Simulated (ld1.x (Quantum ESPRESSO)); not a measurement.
# Pseudopotential generation for barium: TM, PBE

Aim: build the potential from the settings below, then test how well it stands in for the atom: other configurations, scattering, ghost states and the plane-wave cutoff that it needs.

Method: ld1.x (Quantum ESPRESSO) 7.5, PBE, scalar-relativistic.

### 1 The atom and the settings

The settings as typed:

| Quantity | Value |
| --- | --- |
| element | barium (Ba, Z = 56) |
| type | norm-conserving Troullier–Martins (Kleinman–Bylander form) |
| frozen core | [Xe] |
| valence charge | 2 |
| reference configuration | 5d0 6s2 6p0 |
| partial waves | 6p (bound, empty): rc 3.75 bohr; 5d (bound, empty): rc 3.60 bohr; 4f channel at 0.45 Ry: rc 3.50 bohr; 6s (bound): rc 4.05 bohr |
| local potential | the s channel |
| core correction | not asked for |

The nodes and maxima of the atom's own shells, from an earlier all-electron run, set the scale for the radii.

All-electron outer shells of the reference configuration (PBE, scalar-relativistic, ld1.x):

```tsv
shell	level (eV)	outermost node (bohr)	outermost maximum (bohr)
5s	-33.67	0.80	1.47
5p	-18.74	0.86	1.67
6s	-3.23	1.97	4.16
5d	-2.02	1.00	2.49
6p	-1.24	2.36	5.40
```

### 2 Generating the potential

Contents of Ba.in:

```
 &input
   title='Ba', zed=56., rel=1, dft='PBE', iswitch=3,
   config='[Xe] 4f-2 5d0 6s2 6p0',
   nld=4, rlderiv=4.40, eminld=-2.0, emaxld=5.0, deld=0.02
 /
 &inputp
   pseudotype=2, tm=.true., lloc=0,
   nlcc=.false.,
   file_pseudopw='Ba.UPF', file_wfcaegen='ae.wfc', file_wfcncgen='nc.wfc', file_beta='beta', file_chi='chi'
 /
4
6P  2  1   0.00   0.00  3.75  3.75  0.0
5D  3  2   0.00   0.00  3.60  3.60  0.0
4F  4  3  -2.00   0.45  3.50  3.50  0.0
6S  1  0   2.00   0.00  4.05  4.05  0.0
 &test
   configts(1)='5d0 6s2 6p0'
 /
```

On the command line:

```sh
$ ld1.x < Ba.in > Ba.out
```

The output, Ba.out (without the banner and most projector matrices):

```text
     Program LD1 v.7.5
     --------------------------- All-electron run ----------------------------

     Ba
     scalar relativistic calculation

     atomic number is 56.00
     dft =PBE   lsd =0 sic =0 latt =0  beta=0.20 tr2=1.0E-14
     Exchange-correlation= PBE
                           (   1   4   3   4   0   0   0)
     mesh =1251 r(mesh) =  99.44933 a.u. xmin = -7.00 dx = 0.01250
     1 Ry =  13.60569312 eV, c = 137.03599908

     n l     nl                  e(Ry)          e(Ha)          e(eV)
     1 0     1S 1( 2.00)     -2738.5853     -1369.2927    -37260.3516
     2 0     2S 1( 2.00)      -432.8599      -216.4299     -5889.3583
     2 1     2P 1( 6.00)      -388.1370      -194.0685     -5280.8732
     3 0     3S 1( 2.00)       -91.3707       -45.6853     -1243.1616
     3 1     3P 1( 6.00)       -77.0351       -38.5175     -1048.1154
     4 0     4S 1( 2.00)       -17.9264        -8.9632      -243.9009
     4 1     4P 1( 6.00)       -13.3031        -6.6515      -180.9974
     3 2     3D 1(10.00)       -56.2210       -28.1105      -764.9254
     5 0     5S 1( 2.00)        -2.4750        -1.2375       -33.6742
     5 1     5P 1( 6.00)        -1.3771        -0.6885       -18.7362
     4 2     4D 1(10.00)        -6.5915        -3.2957       -89.6816
     5 2     5D 1( 0.00)        -0.1483        -0.0742        -2.0184
     6 0     6S 1( 2.00)        -0.2374        -0.1187        -3.2298
     6 1     6P 1( 0.00)        -0.0914        -0.0457        -1.2431

     final scf error:  4.6E-15 reached in  24 iterations

     Etot =  -16271.136493 Ry,   -8135.568246 Ha, -221380.089882 eV

     Ekin =   17177.543448 Ry,    8588.771724 Ha,  233712.384758 eV
     Encl =  -39371.507813 Ry,  -19685.753907 Ha, -535676.653095 eV
     Eh   =    6317.763271 Ry,    3158.881635 Ha,   85957.548284 eV
     Exc  =    -394.935398 Ry,    -197.467699 Ha,   -5373.369828 eV

     normalization and overlap integrals

     s(1S/1S) =  1.000000  <r> =   0.0256  <r2> =    0.0009  r(max) =   0.0164
     s(2S/2S) =  1.000000  <r> =   0.1097  <r2> =    0.0142  r(max) =   0.0930
     s(2P/2P) =  1.000000  <r> =   0.0962  <r2> =    0.0113  r(max) =   0.0742
     s(3S/3S) =  1.000000  <r> =   0.2919  <r2> =    0.0974  r(max) =   0.2657
     s(3P/3P) =  1.000000  <r> =   0.2899  <r2> =    0.0975  r(max) =   0.2591
     s(4S/4S) =  1.000000  <r> =   0.6739  <r2> =    0.5124  r(max) =   0.6217
     s(4P/4P) =  1.000000  <r> =   0.7155  <r2> =    0.5822  r(max) =   0.6535
     s(3D/3D) =  1.000000  <r> =   0.2666  <r2> =    0.0839  r(max) =   0.2148
     s(5S/5S) =  1.000000  <r> =   1.6386  <r2> =    3.0189  r(max) =   1.4728
     s(5P/5P) =  1.000000  <r> =   1.9202  <r2> =    4.1873  r(max) =   1.6689
     s(4D/4D) =  1.000000  <r> =   0.8004  <r2> =    0.7442  r(max) =   0.6957
     s(5D/5D) =  1.000000  <r> =   3.5600  <r2> =   15.5520  r(max) =   2.4897
     s(6S/6S) =  1.000000  <r> =   4.7902  <r2> =   25.9466  r(max) =   4.1564
     s(6P/6P) =  1.000000  <r> =   6.4470  <r2> =   47.4223  r(max) =   5.4040

     ------------------------ End of All-electron run ------------------------

     --------------------- Generating NC pseudopotential ---------------------

      Generating local pot.: lloc=0, matching radius rcloc =   4.0500

      Wfc   6P  rcut= 3.761  Using Troullier-Martins method

      Wfc   5D  rcut= 3.577  Using Troullier-Martins method

      Wfc   4F  rcut= 3.489  Using Troullier-Martins method

     ------------------- End of pseudopotential generation -------------------

     [... the all-electron block is printed once more ...]


     Computing logarithmic derivative in   4.39698
     Computing logarithmic derivative in   4.39698
     Computing the partial wave expansion
       no projector for channel:   0
     R is outside the sphere for l=    1 j= 0.00
     R is outside the sphere for l=    2 j= 0.00
     R is outside the sphere for l=    3 j= 0.00

     ---------------------- Testing the pseudopotential ----------------------

     Ba
     scalar relativistic calculation

     atomic number is 56.00   valence charge is  2.00
     dft =PBE   lsd =0 sic =0 latt =0  beta=0.20 tr2=1.0E-14
     mesh =1251 r(mesh) =  99.44933 xmin = -7.00 dx = 0.01250

     n l     nl             e AE (Ry)        e PS (Ry)    De AE-PS (Ry)
     3 2     5D   1( 0.00)       -0.14835       -0.14835        0.00000
     1 0     6S   1( 2.00)       -0.23738       -0.23738        0.00000
     2 1     6P   1( 0.00)       -0.09137       -0.09137       -0.00000

     eps = 3.9E-15  iter = 19

     Etot =  -16271.136493 Ry,   -8135.568246 Ha, -221380.089882 eV
     Etotps =    -1.096355 Ry,      -0.548178 Ha,     -14.916675 eV

     Ekin =       0.248197 Ry,       0.124098 Ha,       3.376888 eV
     Encl =      -1.649933 Ry,      -0.824966 Ha,     -22.448481 eV
     Ehrt =       0.750912 Ry,       0.375456 Ha,      10.216674 eV
     Ecxc =      -0.445531 Ry,      -0.222765 Ha,      -6.061757 eV

     ---------------------- End of pseudopotential test ----------------------
```

Wall time 1.7 s (1 thread of Neoverse-V1, shared host). (Generation and the later configuration tests together.)

All-electron and pseudo partial waves u(r) = r·R(r), from the program's wave files:

```csv
r (bohr),6p AE,6p PS,5d AE,5d PS
0.202,-0.0709,0.0051,0.1357,0.0018
0.405,0.0571,0.0196,-0.1225,0.0142
0.607,0.1018,0.0404,-0.2336,0.0448
0.810,0.0166,0.0636,-0.1476,0.0972
1.012,-0.0868,0.0849,0.0117,0.1684
1.215,-0.1570,0.1014,0.1724,0.2521
1.418,-0.1849,0.1118,0.3065,0.3378
1.620,-0.1771,0.1171,0.4071,0.4150
1.822,-0.1442,0.1194,0.4768,0.4771
2.025,-0.0957,0.1213,0.5207,0.5205
2.228,-0.0391,0.1254,0.5442,0.5453
2.430,0.0198,0.1338,0.5526,0.5543
2.632,0.0779,0.1482,0.5504,0.5519
2.835,0.1333,0.1700,0.5408,0.5417
3.037,0.1842,0.1992,0.5266,0.5269
3.240,0.2307,0.2348,0.5094,0.5094
3.442,0.2722,0.2726,0.4905,0.4905
3.645,0.3089,0.3090,0.4708,0.4708
3.847,0.3409,0.3409,0.4509,0.4509
4.050,0.3682,0.3682,0.4307,0.4307
4.252,0.3909,0.3909,0.4106,0.4106
4.455,0.4093,0.4093,0.3905,0.3905
4.658,0.4235,0.4235,0.3705,0.3705
4.860,0.4337,0.4337,0.3508,0.3508
5.062,0.4403,0.4403,0.3314,0.3314
5.265,0.4436,0.4436,0.3124,0.3124
```

### 3 Testing the new file in other configurations

Contents of Ba.test.in:

```
 &input
   title='Ba', zed=56., rel=1, dft='PBE', iswitch=2,
   config='[Xe] 4f-2 5d0 6s2 6p0'
 /
 &test
   file_pseudo='Ba.UPF', nconf=8,
   configts(1)='5d0 6s2 6p0',
   configts(2)='5d0 6s1 6p0',
   configts(3)='5d0 6s1.5 6p0',
   configts(4)='5d0 6s1 6p1',
   configts(5)='5d0 6s0 6p1',
   configts(6)='5d1 6s0 6p0',
   configts(7)='5d0 6s0 6p2',
   configts(8)='5d0.5 6s1.5 6p0'
 /
```

On the command line:

```sh
$ ld1.x < Ba.test.in > Ba.test.out
```

Ba.test.out, the pseudopotential blocks:

```text
     ---------------------- Testing the pseudopotential ----------------------

     Ba
     scalar relativistic calculation

     atomic number is 56.00   valence charge is  2.00
     dft =PBE   lsd =0 sic =0 latt =0  beta=0.20 tr2=1.0E-14
     mesh =1251 r(mesh) =  99.44933 xmin = -7.00 dx = 0.01250

     n l     nl             e AE (Ry)        e PS (Ry)    De AE-PS (Ry)
     3 2     5D   1( 0.00)       -0.14835       -0.14835        0.00000
     1 0     6S   1( 2.00)       -0.23738       -0.23738        0.00000
     2 1     6P   1( 0.00)       -0.09137       -0.09137       -0.00000

     eps = 3.9E-15  iter = 19

     Etot =  -16271.136493 Ry,   -8135.568246 Ha, -221380.089881 eV
     Etotps =    -1.096355 Ry,      -0.548178 Ha,     -14.916675 eV

     Ekin =       0.248197 Ry,       0.124098 Ha,       3.376888 eV
     Encl =      -1.649933 Ry,      -0.824966 Ha,     -22.448481 eV
     Ehrt =       0.750912 Ry,       0.375456 Ha,      10.216674 eV
     Ecxc =      -0.445531 Ry,      -0.222765 Ha,      -6.061757 eV

     ---------------------- End of pseudopotential test ----------------------

     ---------------------- Testing the pseudopotential ----------------------

     Ba
     scalar relativistic calculation

     atomic number is 56.00   valence charge is  2.00
     dft =PBE   lsd =0 sic =0 latt =0  beta=0.20 tr2=1.0E-14
     mesh =1251 r(mesh) =  99.44933 xmin = -7.00 dx = 0.01250

     n l     nl             e AE (Ry)        e PS (Ry)    De AE-PS (Ry)
     3 2     5D   1( 0.00)       -0.51980       -0.50772       -0.01208  !
     1 0     6S   1( 1.00)       -0.55743       -0.55450       -0.00293
     2 1     6P   1( 0.00)       -0.36654       -0.36784        0.00131

     eps = 8.0E-15  iter = 13

     Etot =  -16270.742401 Ry,   -8135.371201 Ha, -221374.727994 eV
     Etotps =    -0.702679 Ry,      -0.351340 Ha,      -9.560435 eV
     dEtot_ae =       0.394091 Ry
     dEtot_ps =       0.393676 Ry,   Delta E=       0.000415 Ry

     Ekin =       0.154072 Ry,       0.077036 Ha,       2.096263 eV
     Encl =      -0.862763 Ry,      -0.431381 Ha,     -11.738482 eV
     Ehrt =       0.205642 Ry,       0.102821 Ha,       2.797897 eV
     Ecxc =      -0.199631 Ry,      -0.099815 Ha,      -2.716113 eV

     ---------------------- End of pseudopotential test ----------------------

     ---------------------- Testing the pseudopotential ----------------------

     Ba
     scalar relativistic calculation

     atomic number is 56.00   valence charge is  2.00
     dft =PBE   lsd =0 sic =0 latt =0  beta=0.20 tr2=1.0E-14
     mesh =1251 r(mesh) =  99.44933 xmin = -7.00 dx = 0.01250

     n l     nl             e AE (Ry)        e PS (Ry)    De AE-PS (Ry)
     3 2     5D   1( 0.00)       -0.32586       -0.32285       -0.00301
     1 0     6S   1( 1.50)       -0.39253       -0.39251       -0.00002
     2 1     6P   1( 0.00)       -0.22389       -0.22493        0.00105

     eps = 6.8E-16  iter = 19

     Etot =  -16270.979487 Ry,   -8135.489744 Ha, -221377.953717 eV
     Etotps =    -0.939298 Ry,      -0.469649 Ha,     -12.779807 eV
     dEtot_ae =       0.157005 Ry
     dEtot_ps =       0.157057 Ry,   Delta E=      -0.000052 Ry

     Ekin =       0.209946 Ry,       0.104973 Ha,       2.856467 eV
     Encl =      -1.270054 Ry,      -0.635027 Ha,     -17.279970 eV
     Ehrt =       0.443936 Ry,       0.221968 Ha,       6.040051 eV
     Ecxc =      -0.323126 Ry,      -0.161563 Ha,      -4.396354 eV

     ---------------------- End of pseudopotential test ----------------------

     ---------------------- Testing the pseudopotential ----------------------

     Ba
     scalar relativistic calculation

     atomic number is 56.00   valence charge is  2.00
     dft =PBE   lsd =0 sic =0 latt =0  beta=0.20 tr2=1.0E-14
     mesh =1251 r(mesh) =  99.44933 xmin = -7.00 dx = 0.01250

     n l     nl             e AE (Ry)        e PS (Ry)    De AE-PS (Ry)
     3 2     5D   1( 0.00)       -0.20816       -0.20507       -0.00309
     1 0     6S   1( 1.00)       -0.27994       -0.27633       -0.00361
     2 1     6P   1( 1.00)       -0.12773       -0.12832        0.00059

     eps = 8.9E-16  iter = 21

     Etot =  -16270.987348 Ry,   -8135.493674 Ha, -221378.060664 eV
     Etotps =    -0.949111 Ry,      -0.474555 Ha,     -12.913312 eV
     dEtot_ae =       0.149145 Ry
     dEtot_ps =       0.147244 Ry,   Delta E=       0.001900 Ry

     Ekin =       0.291576 Ry,       0.145788 Ha,       3.967096 eV
     Encl =      -1.504035 Ry,      -0.752017 Ha,     -20.463438 eV
     Ehrt =       0.658265 Ry,       0.329133 Ha,       8.956152 eV
     Ecxc =      -0.388976 Ry,      -0.194488 Ha,      -5.292285 eV
     Epseu=      -0.005941 Ry,      -0.002971 Ha,      -0.080837 eV

     ---------------------- End of pseudopotential test ----------------------

     ---------------------- Testing the pseudopotential ----------------------

     Ba
     scalar relativistic calculation

     atomic number is 56.00   valence charge is  2.00
     dft =PBE   lsd =0 sic =0 latt =0  beta=0.20 tr2=1.0E-14
     mesh =1251 r(mesh) =  99.44933 xmin = -7.00 dx = 0.01250

     n l     nl             e AE (Ry)        e PS (Ry)    De AE-PS (Ry)
     3 2     5D   1( 0.00)       -0.57754       -0.52840       -0.04915  !
     1 0     6S   1( 0.00)       -0.60009       -0.57445       -0.02565  !
     2 1     6P   1( 1.00)       -0.40920       -0.40519       -0.00401

     eps = 3.9E-15  iter = 21

     Etot =  -16270.551345 Ry,   -8135.275673 Ha, -221372.128542 eV
     Etotps =    -0.523376 Ry,      -0.261688 Ha,      -7.120893 eV
     dEtot_ae =       0.585148 Ry
     dEtot_ps =       0.572979 Ry,   Delta E=       0.012168 Ry

     Ekin =       0.220049 Ry,       0.110025 Ha,       2.993925 eV
     Encl =      -0.738345 Ry,      -0.369173 Ha,     -10.045697 eV
     Ehrt =       0.165381 Ry,       0.082690 Ha,       2.250118 eV
     Ecxc =      -0.162780 Ry,      -0.081390 Ha,      -2.214729 eV
     Epseu=      -0.007681 Ry,      -0.003841 Ha,      -0.104509 eV

     ---------------------- End of pseudopotential test ----------------------

     ---------------------- Testing the pseudopotential ----------------------

     Ba
     scalar relativistic calculation

     atomic number is 56.00   valence charge is  2.00
     dft =PBE   lsd =0 sic =0 latt =0  beta=0.20 tr2=1.0E-14
     mesh =1251 r(mesh) =  99.44933 xmin = -7.00 dx = 0.01250

     n l     nl             e AE (Ry)        e PS (Ry)    De AE-PS (Ry)
     3 2     5D   1( 1.00)       -0.43498       -0.46342        0.02844  !
     1 0     6S   1( 0.00)       -0.49762       -0.47042       -0.02719  !
     2 1     6P   1( 0.00)       -0.32008       -0.30009       -0.02000  !

     eps = 2.2E-15  iter = 10

     Etot =  -16270.692287 Ry,   -8135.346143 Ha, -221374.046153 eV
     Etotps =    -0.686139 Ry,      -0.343069 Ha,      -9.335391 eV
     dEtot_ae =       0.444206 Ry
     dEtot_ps =       0.410217 Ry,   Delta E=       0.033989 Ry

     Ekin =       1.381345 Ry,       0.690672 Ha,      18.794152 eV
     Encl =      -0.686885 Ry,      -0.343443 Ha,      -9.345552 eV
     Ehrt =       0.301838 Ry,       0.150919 Ha,       4.106720 eV
     Ecxc =      -0.279949 Ry,      -0.139974 Ha,      -3.808895 eV
     Epseu=      -1.402488 Ry,      -0.701244 Ha,     -19.081816 eV

     ---------------------- End of pseudopotential test ----------------------

     ---------------------- Testing the pseudopotential ----------------------

     Ba
     scalar relativistic calculation

     atomic number is 56.00   valence charge is  2.00
     dft =PBE   lsd =0 sic =0 latt =0  beta=0.20 tr2=1.0E-14
     mesh =1251 r(mesh) =  99.44933 xmin = -7.00 dx = 0.01250

     n l     nl             e AE (Ry)        e PS (Ry)    De AE-PS (Ry)
     3 2     5D   1( 0.00)       -0.26249       -0.22910       -0.03339  !
     1 0     6S   1( 0.00)       -0.31598       -0.30039       -0.01560  !
     2 1     6P   1( 2.00)       -0.15757       -0.15639       -0.00118

     eps = 9.6E-15  iter = 16

     Etot =  -16270.832147 Ry,   -8135.416073 Ha, -221375.949044 eV
     Etotps =    -0.801816 Ry,      -0.400908 Ha,     -10.909264 eV
     dEtot_ae =       0.304346 Ry
     dEtot_ps =       0.294539 Ry,   Delta E=       0.009807 Ry

     Ekin =       0.350084 Ry,       0.175042 Ha,       4.763131 eV
     Encl =      -1.375651 Ry,      -0.687826 Ha,     -18.716692 eV
     Ehrt =       0.593797 Ry,       0.296898 Ha,       8.079015 eV
     Ecxc =      -0.358763 Ry,      -0.179382 Ha,      -4.881224 eV
     Epseu=      -0.011282 Ry,      -0.005641 Ha,      -0.153494 eV

     ---------------------- End of pseudopotential test ----------------------

     ---------------------- Testing the pseudopotential ----------------------

     Ba
     scalar relativistic calculation

     atomic number is 56.00   valence charge is  2.00
     dft =PBE   lsd =0 sic =0 latt =0  beta=0.20 tr2=1.0E-14
     mesh =1251 r(mesh) =  99.44933 xmin = -7.00 dx = 0.01250

     n l     nl             e AE (Ry)        e PS (Ry)    De AE-PS (Ry)
     3 2     5D   1( 0.50)       -0.12135       -0.14301        0.02166  !
     1 0     6S   1( 1.50)       -0.21974       -0.21778       -0.00196
     2 1     6P   1( 0.00)       -0.08168       -0.08056       -0.00111

     eps = 7.9E-17  iter = 17

     Etot =  -16271.089625 Ry,   -8135.544812 Ha, -221379.452209 eV
     Etotps =    -1.057892 Ry,      -0.528946 Ha,     -14.393359 eV
     dEtot_ae =       0.046868 Ry
     dEtot_ps =       0.038463 Ry,   Delta E=       0.008405 Ry

     Ekin =       0.744648 Ry,       0.372324 Ha,      10.131456 eV
     Encl =      -1.578255 Ry,      -0.789128 Ha,     -21.473260 eV
     Ehrt =       0.792904 Ry,       0.396452 Ha,      10.788003 eV
     Ecxc =      -0.456161 Ry,      -0.228081 Ha,      -6.206392 eV
     Epseu=      -0.561027 Ry,      -0.280514 Ha,      -7.633166 eV

     ---------------------- End of pseudopotential test ----------------------
```

Energies count from the reference configuration 5d0 6s2 6p0; the error is all-electron less pseudo.

| valence configuration | charge | ΔE all-electron (eV) | error AE − PS (meV) |
| --- | --- | --- | --- |
| 5d0 6s1 6p0 | +1 | 5.362 | +5.6 |
| 5d0 6s1.5 6p0 | +0.5 | 2.136 | -0.7 |
| 5d0 6s1 6p1 | 0 | 2.029 | +26 |
| 5d0 6s0 6p1 | +1 | 7.961 | +166 |
| 5d1 6s0 6p0 | +1 | 6.044 | +462 |
| 5d0 6s0 6p2 | 0 | 4.141 | +133 |
| 5d0.5 6s1.5 6p0 | 0 | 0.638 | +114 |

### 4 Does it scatter like the atom?

Taken from the files of the generation run. The phase is arctan(r·u′/u) with u = r·R, unwrapped, with energies in Ry. A pole is an energy at which the radial function vanishes at the test radius. The pseudo phase is shifted by a multiple of π to meet the all-electron one at the reference energy. Levels narrower than the energy grid can be missing from the poles. The last column is the largest difference on the grid between −1 and +1 Ry.

```tsv
channel	radius (bohr)	reference (Ry)	poles AE	poles PS	window around the reference with phases within 0.05 rad (Ry)	largest difference near zero (rad)
s	4.40	-0.24	0.56, 3.85	0.50, 2.42, 4.93	below 0.9	0.046
p	4.40	-0.09	-1.36, 1.17, 4.64	0.92, 4.70	-1.2 to 0.1	0.061
d	4.40	-0.15	0.08, 2.35	0.09, 3.01	below 0.5	0.295
f	4.40	0.45	0.17, 1.63, 4.21	0.32, 2.12	0.4 to 0.6	2.613
```

Phases (rad) along the scan:

```csv
E (Ry),f AE,f PS,p AE,p PS
-2.00,1.419,1.420,1.389,-1.743
-1.52,1.400,1.401,1.312,-1.772
-1.04,1.372,1.374,-1.796,-1.821
-0.56,1.322,1.330,-1.916,-1.927
-0.08,1.173,1.237,-2.399,-2.399
0.40,-2.031,-2.021,-4.296,-4.357
0.88,-3.966,-3.586,-4.637,-4.698
1.36,-4.615,-4.489,-4.751,-4.849
1.84,-4.773,-4.660,-4.849,-5.128
2.32,-4.958,-4.744,-5.058,-6.924
2.80,-6.660,-4.820,-6.800,-7.604
3.28,-7.671,-4.949,-7.634,-7.734
3.76,-7.796,-5.636,-7.763,-7.792
4.24,-7.858,-7.489,-7.821,-7.828
4.72,-7.911,-7.713,-7.860,-7.855
```

### 5 Cutoff and ghost test in a Bessel basis

A separate test, outside the generator: the pseudo-atom's Hamiltonian at the reference potential is diagonalised in spherical Bessel functions j_l(qr) that vanish at 20 bohr, with q² up to the cutoff.

All-electron valence levels (Ry): 6p -0.0914, 5d -0.1484, 6s -0.2374. The lowest levels of each channel (Ry) by cutoff; the last column sums, over occupied levels, occupation times the distance from the level at 400 Ry. A positive value at high cutoff is not a bound level.

```csv
cutoff (Ry),p #1,p #2,d #1,f #1,s #1,Σ f·Δε (mRy)
6,-20.9851,-0.0886,-0.1163,0.0826,-0.2371,0.6
8,-23.5479,-0.0909,-0.1434,0.0826,-0.2373,0.1
10,-23.9464,-0.0912,-0.1475,0.0826,-0.2373,0.1
400,-24.1723,-0.0913,-0.1484,0.0824,-0.2374,0.0
```

The sum stays within 10 mRy from 6 Ry or less and within 1 mRy from 6 Ry or less. The sum leaves out empty levels, which can need more. Ghost test: ghost state, bound below the all-electron valence or empty levels of the same l: p at -328.9 eV.

### 6 Results

| quantity | value |
| --- | --- |
| cutoffs for 10 and 1 mRy, occupied levels | 6 Ry or less and 6 Ry or less |
| bound ghosts | p at -328.88 eV |
| largest test error (AE − PS) | +462 meV, for 5d1 6s0 6p0 |
| largest phase difference near zero energy, channels read | 2.613 rad |

What this shows: It has a bound ghost (p), a state that the atom doesn't have, and that rules the file out. The worst unpolarised test, 5d1 6s0 6p0, is off by 462 meV on 6.0 eV; by total energies transferability rates as poor. The potential is soft on the atom at that tolerance: the looser tolerance needs 6 Ry or less. That counts occupied waves only; other projectors can need more. Near zero energy the largest phase difference among the channels read is 2.61 rad, in the f channel. All of this concerns the isolated atom, not yet a solid.
